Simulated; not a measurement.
# BeCd2: further runs on a relaxed guess

The task, for BeCd2: compute bands, density of states and charges.

Computed with an electronic-structure code (DFT PBE, scalar-relativistic, plane waves, PAW, unless a step's input says otherwise).

### 1 Starting point

It takes space group P4/mmm (No. 123, tetragonal). The conventional cell has a = 4.764 Å, b = 4.764 Å, c = 23.800 Å, α = 90.00°, β = 90.00°, γ = 90.00°. Around Be (site symmetry 4/mmm) lie 4 Cd at 2.38 Å. Around Cd (site symmetry mmm) lie 2 Be at 2.38 Å.

Structure file:

```
CELL_PARAMETERS angstrom
4.76358 0.00000 0.00000
0.00000 4.76358 0.00000
0.00000 0.00000 23.80000
ATOMIC_POSITIONS crystal
Be 0.00000 0.00000 0.29412
Cd 0.00000 0.50000 0.29412
Cd 0.50000 0.00000 0.29412
```

The cell was relaxed beforehand at this level, from a generated guess; it is a trial structure. At a tolerance of 0.05 Å it has layer group p4/mmm (No. 61); it has 7.56 Å²/atom, an uncorrected energy of +0.77 eV/atom over the elements.

It is a sheet, periodic along a and b, with vacuum along c; volumes and pressures of the box carry no meaning, and space groups named for it are those of the box.

### 2 Bands, states and charges

input.yaml

```yaml
crystal:
  lattice:
    - [4.7635754894, 0.0, 0.0]
    - [0.0, 4.7635754894, 0.0]
    - [0.0, 0.0, 23.8]
  atoms:
    - { symbol: Be, position: [0.0, 0.0, 0.2941176471] }
    - { symbol: Cd, position: [0.0, 0.5, 0.2941176471] }
    - { symbol: Cd, position: [0.5, 0.0, 0.2941176471] }
  periodic: [true, true, false]
basis:
  ecutwfc: 420
kpoints:
  mp_grid: { grid: [10, 10, 1] }
  band_path:
    path: [[0.0, 0.0, 0.0], [0.0, 0.5, 0.0], [0.5, 0.5, 0.0], [0.0, 0.0, 0.0]]
    npoints: 14
hamiltonian:
  xc: pbe
scf:
  occupations: { method: gaussian, width: 0.1 }
  n_extra_bands: 7
output:
  forces: true
  stress: true
  eigenvalues: true
  populations: true
  dos: { projected: true, de: 0.02, nscf_kmesh: { grid: [12, 12, 1] } }
  bader: true
  write_density: true
  write_potential: true
  elf: true
  volumetric_format: npy
```

On the command line:

```console
dft run input.yaml --threads 1 --pin off --max-ram 2048MiB --backend cpu --events-out ev --progress --plain --runs-dir out
```

Output:

```text
Warning: RAYON_NUM_THREADS=1 ignored (pool sized by the plan → 1); use --threads N
scf.n_extra_bands = 7 over 21 filled bands (N_el = 42.0): the run solves 28 bands
Engine: dft, x86_64-unknown-linux-gnu
Pseudopotentials: kind: paw
Pseudopotential: Be, paw, valence charge 2, recommended cutoff 420 eV (normal), Be.paw
Pseudopotential: Cd, paw, valence charge 20, recommended cutoff 420 eV (normal), Cd.paw
Functional definition: PBE
  parameter kappa = 0.804
  parameter beta = 0.06672455060314922
  exchange = pbe_x(kappa = kappa, mu = beta*pi^2/3)
  correlation = pbe_c(beta = beta)
Crystal: 3 atoms, lattice volume = 540.061 Å³
Basis set: ecut = 420 eV, 10503 PW (Γ), exchange–correlation on 64×64×320 points (8 copies of the dense FFT grid, shifted against one another)
Bands: 28, of which v1, the nominal top of the filled ones, is band 21 counted from 1 (20 counted from 0)
Symmetry: 16 space group operations
Space group: P4/mmm (ITA 123), of the structure as read, at distance tolerance 8.1e-5 Å
k-points: 21 of 100
Non-local potential: Be, projectors of the file, l = 0: 2, l = 1: 2, l = 2: 1
Non-local potential: Cd, projectors of the file, l = 0: 3, l = 1: 2, l = 2: 2, l = 3: 1
PAW form: soft (Blöchl's): semilocal exchange-correlation on the pseudo side does not see the compensation charge
PAW one-centre angular grid: Be, 110 points (default); XC on 64 Gauss nodes
PAW one-centre angular grid: Cd, 590 points (default); XC on 64 Gauss nodes
Initial density: superposition of atomic densities (neutral atoms: chi_scale 0, normalization atom), corrected by the library's trained network
Initial wavefunctions: pseudopotential atomic-orbital guess
Functional: x = pbe(κ = 0.804, μ = 0.2195149727645171), c = pbe(β = 0.06672455060314922)
SCF iter   1: F=—  HF=-16599.342430 eV  |F-HF|=—  |Δ(HF+E_count)|=         —  Δρ=1.27e-3  dr2=1.68e-2  ethr=1.77e-3  ⟨swp⟩=15.3  Hψ=4456  notcnv=0  defer=3
preconditioner: auto → LDOS  [metal: Δε(μ)=0.090 eV  Ē_g=10.730 eV  σ=0.100 eV  W_gap=0.47  n_scr=48 (ndim 8)  ℏωp=8.1 eV  f_vac=0.803  D(μ)=1.71/eV (n_scr^D=4)  β→1.0]
SCF iter   2: F=—  HF=-16599.349931 eV  |F-HF|=—  |Δ(HF+E_count)|=   7.50e-3  Δρ=1.16e-3  dr2=5.93e-3  ethr=4.01e-5  ⟨swp⟩=3.3  Hψ=1590  notcnv=0  defer=46
SCF iter   3: F=—  HF=-16599.349457 eV  |F-HF|=—  |Δ(HF+E_count)|=   4.75e-4  Δρ=9.08e-4  dr2=3.21e-3  ethr=1.41e-5  ⟨swp⟩=2.2  Hψ=1030  notcnv=0  defer=46
SCF iter   4: F=—  HF=-16599.348538 eV  |F-HF|=—  |Δ(HF+E_count)|=   9.19e-4  Δρ=2.33e-4  dr2=2.20e-4  ethr=7.65e-6  ⟨swp⟩=3.0  Hψ=1146  notcnv=0  defer=46
SCF iter   5: F=—  HF=-16599.348501 eV  |F-HF|=—  |Δ(HF+E_count)|=   3.68e-5  Δρ=2.94e-5  dr2=3.67e-6  ethr=5.24e-7  ⟨swp⟩=2.3  Hψ=949  notcnv=0  defer=46
SCF iter   6: F=—  HF=-16599.348729 eV  |F-HF|=—  |Δ(HF+E_count)|=   2.28e-4  Δρ=3.56e-6  dr2=6.52e-8  ethr=2.38e-10  ⟨swp⟩=24.8  Hψ=6811  notcnv=0
SCF iter   7: F=-16599.348729 eV  HF=-16599.348729 eV  |F-HF|=9.61e-9  |Δ(HF+E_count)|=   3.19e-8  Δρ=5.69e-7  dr2=1.89e-9  ethr=1.55e-10  ⟨swp⟩=11.7  Hψ=4240  notcnv=0
SCF 1 converged in 7 iterations: F = -16599.348729 eV  dr2 = 1.89e-9
NSCF: frozen V_eff on 43 k-points
NSCF: frozen V_eff on 28 k-points
SCF converged after 7 iterations
Free energy (F): -16599.348729 eV
Harris-Foulkes:  -16599.348729 eV  (|F-HF|=9.61e-9)
Internal energy: -16599.340389 eV  (E = F + TS)
E sigma→0 (E₀):  -16599.344559 eV
Entropy (-TS):   -0.008340 eV (-2.780 meV/atom)
Fermi energy:    -3.850943 eV
--- Per-component energies (eV) ---
  E_band       = -1524.052334
  E_kinetic    = 1026.447153
  E_local      = -45029.443499  (includes V_loc(G=0)·N_el)
  E_nonlocal   = 67.866149
  E_hartree    = 21974.362012
  E_xc         = -370.760280
  E_vxc        = -460.541179  (∫ρ·V_xc dr)
  E_paw        = -8222.867687  (= ΣΔE_a)
  E_vpaw       = -1077.107256  (= ΣTr[D̂ρ^β])
  E_aug_tail   = 0.000026  (compensation charges beyond the density's cutoff)
  E_ewald      = 13955.055738
  E_smearing   = -0.008340  (= −TS)
  E_closure    = -0.000000  (closes the sum)
  Σ components = -16599.348729   (vs F -16599.348729, Δ=0.00e0)
--- Forces (eV/Å), atoms counted from 1 ---
  atom   1  Be     0.00000000     0.00000000     0.00000000
  atom   2  Cd    -0.00000000     0.00000000     0.00000000
  atom   3  Cd    -0.00000000    -0.00000000     0.00000000
  max |Σ_I F_I| component: 3.08e-22 eV/Å
--- 2D stress c σ (N/m, compression-positive) ---
        0.003590       0.000000       0.000000
        0.000000       0.003590       0.000000
        0.000000       0.000000       0.000000
  P = ½ c Tr σ = 0.0036 N/m
--- Band table (eV; the first three rows and the last of 21) ---
  k-point 0: bands = ["-106.5054", "-106.5049", "-67.5791", "-67.5782", "-67.5408", "-67.5408", "-67.5315", "-67.5315", "-13.0466", "-12.7300", "-12.5049", "-12.4297", "-12.4297", "-12.2817", "-12.2215", "-12.2215", "-12.1572", "-11.9070", "-9.4303", "-4.3128", "-4.1796", "-4.1796", "-2.7971", "-0.6243 (-0.6279°)", "-0.1391 (-0.1761°)", "0.0040 (-0.0092°)", "0.6782", "0.9161"]
  k-point 1: bands = ["-106.5054", "-106.5049", "-67.5791", "-67.5782", "-67.5407", "-67.5407", "-67.5316", "-67.5316", "-13.0268", "-12.7146", "-12.4944", "-12.4279", "-12.4250", "-12.2982", "-12.2286", "-12.2262", "-12.1645", "-11.9336", "-9.3791", "-4.7436", "-4.2372", "-4.1039", "-2.3089", "-0.5532 (-0.5568°)", "-0.0803 (-0.1157°)", "0.2054", "0.7479", "0.9321"]
  k-point 2: bands = ["-106.5053", "-106.5049", "-67.5790", "-67.5783", "-67.5404", "-67.5404", "-67.5319", "-67.5319", "-12.9696", "-12.6687", "-12.4645", "-12.4223", "-12.4117", "-12.3473", "-12.2479", "-12.2395", "-12.1854", "-12.0082", "-9.2240", "-5.6473", "-4.0157", "-3.8920", "-1.6810 (-1.6809°)", "-0.3478 (-0.3517°)", "0.0263 (0.0087°)", "0.4875", "0.7517", "0.9855"]
  k-point 20: bands = ["-106.5051", "-106.5051", "-67.5786", "-67.5786", "-67.5432", "-67.5362", "-67.5358", "-67.5292", "-12.7961", "-12.7961", "-12.5524", "-12.4264", "-12.4008", "-12.4008", "-12.2232", "-12.1820", "-12.1433", "-12.1433", "-7.1030", "-6.5830", "-6.5830", "-4.0099", "-1.3893", "-0.9284", "-0.9284", "1.5472 (1.5472°)", "2.4644", "2.5604"]
  ° read free of the cell's end (the report's vacuum.weakly_bound_levels)
--- Löwdin populations: 3 sites ---
  site symbol       q [e]
     0     Be      1.3699
     1     Cd     19.5676
     2     Cd     19.5676
  spilling = 0.035592 (of n_electrons = 42.000000)
--- Bader charges: 3 sites ---
  site symbol  charge [e]  shift [e]
     0     Be      0.9247     0.0021
     1     Cd     -0.4623     0.0010
     2     Cd     -0.4623     0.0010
  estimated error of the sums over rays = 7.0e-4 e
```

Wall time 88 s (1 thread of Intel Xeon Platinum 8488C (Sapphire Rapids), shared host); peak memory 0.85 GiB.

Site by site:

```
atom  Löwdin electrons  Bader charge (e)  Bader volume (Å³)
 Be1              1.37             +0.92                9.8
 Cd2             19.57             -0.46               42.0
 Cd3             19.57             -0.46               42.0
```

The Löwdin counts miss 1.49 of the 42 electrons, which the atomic orbitals do not span, so they are no charges.

From bands.tsv, the levels nearest the Fermi level at the path's corners, in eV from the Fermi level:

| point | band 18 | band 19 | band 20 | band 21 | band 22 | band 23 | band 24 | band 25 |
| --- | --- | --- | --- | --- | --- | --- | --- | --- |
| Γ | -8.06 | -5.58 | -0.46 | -0.33 | -0.33 | 1.05 | 3.23 | 3.71 |
| X | -8.44 | -4.48 | -3.80 | 0.68 | 0.86 | 2.18 | 3.02 | 4.17 |
| M | -8.29 | -3.25 | -2.73 | -2.73 | -0.16 | 2.46 | 2.92 | 2.92 |
| Γ | -8.06 | -5.58 | -0.46 | -0.33 | -0.33 | 1.05 | 3.23 | 3.71 |

States per cell in windows of 1 eV, from dos.tsv and pdos.tsv (zero at the Fermi level):

```csv
from,to,total,Be 2s,Cd 5s
-8,-7,0.00,0.00,0.00
-7,-6,0.00,0.00,0.00
-6,-5,0.69,0.18,0.45
-5,-4,1.11,0.42,0.63
-4,-3,0.85,0.16,0.62
-3,-2,1.10,0.13,0.84
-2,-1,0.85,0.22,0.39
-1,0,1.44,0.17,0.19
0,1,1.76,0.03,0.03
1,2,0.86,0.01,0.09
2,3,1.80,0.08,0.19
3,4,2.94,0.13,0.18
```

The solved bands begin to run out at 4.7 eV, so nothing above is shown.

A further 36 or so states lie below the table's range.

Density in a lattice plane of the grid's cell (edges 4.76 and 4.76 Å, at 0.294 of the third edge), which holds Be and Cd.

Values in e/Å³, 12 rows by 12 columns:
```
 0.20  0.26  0.28  0.33  1.10  7.02 13.65  7.02  1.10  0.33  0.28  0.26
 0.31  0.28  0.23  0.22  0.36  1.09  1.92  1.09  0.36  0.22  0.23  0.28
 0.40  0.33  0.22  0.15  0.14  0.19  0.24  0.19  0.14  0.15  0.22  0.33
 1.91  1.10  0.36  0.14  0.08  0.07  0.07  0.07  0.08  0.14  0.36  1.10
13.63  7.02  1.09  0.19  0.07  0.04  0.03  0.04  0.07  0.19  1.09  7.02
26.54 13.65  1.92  0.24  0.07  0.03  0.02  0.03  0.07  0.24  1.92 13.65
13.63  7.02  1.09  0.19  0.07  0.04  0.03  0.04  0.07  0.19  1.09  7.02
 1.91  1.10  0.36  0.14  0.08  0.07  0.07  0.07  0.08  0.14  0.36  1.10
 0.40  0.33  0.22  0.15  0.14  0.19  0.24  0.19  0.14  0.15  0.22  0.33
 0.31  0.28  0.23  0.22  0.36  1.09  1.92  1.09  0.36  0.22  0.23  0.28
 0.20  0.26  0.28  0.33  1.10  7.02 13.65  7.02  1.10  0.33  0.28  0.26
 0.05  0.20  0.31  0.40  1.91 13.63 26.54 13.63  1.91  0.40  0.31  0.20
```
Columns run along the first of these edges and rows up along the second, over one cell in 12 and 12 even steps from the bottom left corner. Atoms in the plane (fractional): Be at (0.00, 0.00), Cd at (0.00, 0.50), Cd at (0.50, 0.00).

ELF in the same plane.

Values, 12 rows by 12 columns:
```
0.11 0.39 0.74 0.37 0.29 0.53 0.68 0.53 0.29 0.37 0.74 0.39
0.75 0.74 0.71 0.44 0.21 0.32 0.39 0.32 0.21 0.44 0.71 0.74
0.35 0.37 0.44 0.40 0.25 0.20 0.21 0.20 0.25 0.40 0.44 0.37
0.35 0.29 0.21 0.25 0.21 0.17 0.17 0.17 0.21 0.25 0.21 0.29
0.69 0.53 0.32 0.20 0.17 0.09 0.07 0.09 0.17 0.20 0.32 0.53
0.93 0.68 0.39 0.21 0.17 0.07 0.04 0.07 0.17 0.21 0.39 0.68
0.69 0.53 0.32 0.20 0.17 0.09 0.07 0.09 0.17 0.20 0.32 0.53
0.35 0.29 0.21 0.25 0.21 0.17 0.17 0.17 0.21 0.25 0.21 0.29
0.35 0.37 0.44 0.40 0.25 0.20 0.21 0.20 0.25 0.40 0.44 0.37
0.75 0.74 0.71 0.44 0.21 0.32 0.39 0.32 0.21 0.44 0.71 0.74
0.11 0.39 0.74 0.37 0.29 0.53 0.68 0.53 0.29 0.37 0.74 0.39
0.00 0.11 0.75 0.35 0.35 0.69 0.93 0.69 0.35 0.35 0.75 0.11
```
Columns run along the first of these edges and rows up along the second, over one cell in 12 and 12 even steps from the bottom left corner. Atoms in the plane (fractional): Be at (0.00, 0.00), Cd at (0.00, 0.50), Cd at (0.50, 0.00).

Both are smooth fields of the valence electrons: close to the nuclei they are not physical.

Maxima of ELF outside the ion cores: 0.75 on the Be–Cd line, 0.8 Å from Be.

### 3 Variant: n_extra_bands 2

input.yaml

```yaml
crystal:
  lattice:
    - [4.7635754894, 0.0, 0.0]
    - [0.0, 4.7635754894, 0.0]
    - [0.0, 0.0, 23.8]
  atoms:
    - { symbol: Be, position: [0.0, 0.0, 0.2941176471] }
    - { symbol: Cd, position: [0.0, 0.5, 0.2941176471] }
    - { symbol: Cd, position: [0.5, 0.0, 0.2941176471] }
  periodic: [true, true, false]
basis:
  ecutwfc: 420
kpoints:
  mp_grid: { grid: [10, 10, 1] }
hamiltonian:
  xc: pbe
scf:
  occupations: { method: gaussian, width: 0.1 }
  n_extra_bands: 2
output:
  forces: true
  eigenvalues: true
  stress: true
```

On the command line:

```console
dft run input.yaml --threads 1 --pin off --max-ram 2048MiB --backend cpu --events-out ev --progress --plain --runs-dir out
```

Output (excerpt; [...] marks lines left out):

```text
Warning: RAYON_NUM_THREADS=1 ignored (pool sized by the plan → 1); use --threads N
scf.n_extra_bands = 2 over 21 filled bands (N_el = 42.0): the run solves 23 bands
[...]
[... 4 set-up lines as earlier in the session ...]
[...]
Crystal: 3 atoms, lattice volume = 540.061 Å³
Basis set: ecut = 420 eV, 10503 PW (Γ), exchange–correlation on 64×64×320 points (8 copies of the dense FFT grid, shifted against one another)
Bands: 23, of which v1, the nominal top of the filled ones, is band 21 counted from 1 (20 counted from 0)
[... 2 set-up lines as earlier in the session ...]
k-points: 21 of 100
[...]
SCF iter   1: F=—  HF=-16599.342442 eV  |F-HF|=—  |Δ(HF+E_count)|=         —  Δρ=1.30e-3  dr2=1.83e-2  ethr=1.77e-3  ⟨swp⟩=13.1  Hψ=3239  notcnv=0
[...]
SCF iter   7: F=-16599.348729 eV  HF=-16599.348729 eV  |F-HF|=6.95e-9  |Δ(HF+E_count)|=   1.39e-7  Δρ=9.16e-7  dr2=4.05e-9  ethr=2.38e-10  ⟨swp⟩=10.6  Hψ=2760  notcnv=0
[...]
SCF converged after 7 iterations
Free energy (F): -16599.348729 eV
[...]
E sigma→0 (E₀):  -16599.344559 eV
Entropy (-TS):   -0.008341 eV (-2.780 meV/atom)
Fermi energy:    -3.850971 eV
[...]
--- Forces (eV/Å), atoms counted from 1 ---
  atom   1  Be     0.00000000     0.00000000     0.00000000
  atom   2  Cd    -0.00000000     0.00000000     0.00000000
  atom   3  Cd    -0.00000000    -0.00000000     0.00000000
[...]
--- 2D stress c σ (N/m, compression-positive) ---
        0.003609       0.000000       0.000000
        0.000000       0.003609       0.000000
        0.000000       0.000000       0.000000
  P = ½ c Tr σ = 0.0036 N/m
--- Band table (eV; the first three rows and the last of 21) ---
[... band rows left out ...]
[...]
```

It took 11 s on 1 thread of Intel Xeon Platinum 8488C (Sapphire Rapids), shared host; peak memory 0.73 GiB.

| run | ending | energy change | gap (eV) | force (eV/Å) | cycles | time |
| --- | --- | --- | --- | --- | --- | --- |
| step 2 | converged | 0 | 0.00 | 0.00 | 7 | 88 s |
| variant | converged | 0.0 meV/atom | 0.00 | 0.00 | 7 | 11 s |

Energy and cycle count are those of the reference, so the change (band count) left the result and the number of cycles as they were.

### 4 Outcome

```
                 quantity                 value
                      gap          none (metal)
states at the Fermi level  1.86 per eV per cell
            Bader charges  Be +0.92, Cd -0.46 e
```

**Reading.** There is no gap at this level. Charge transfer between the atoms is moderate (Bader charges up to 0.9 e).
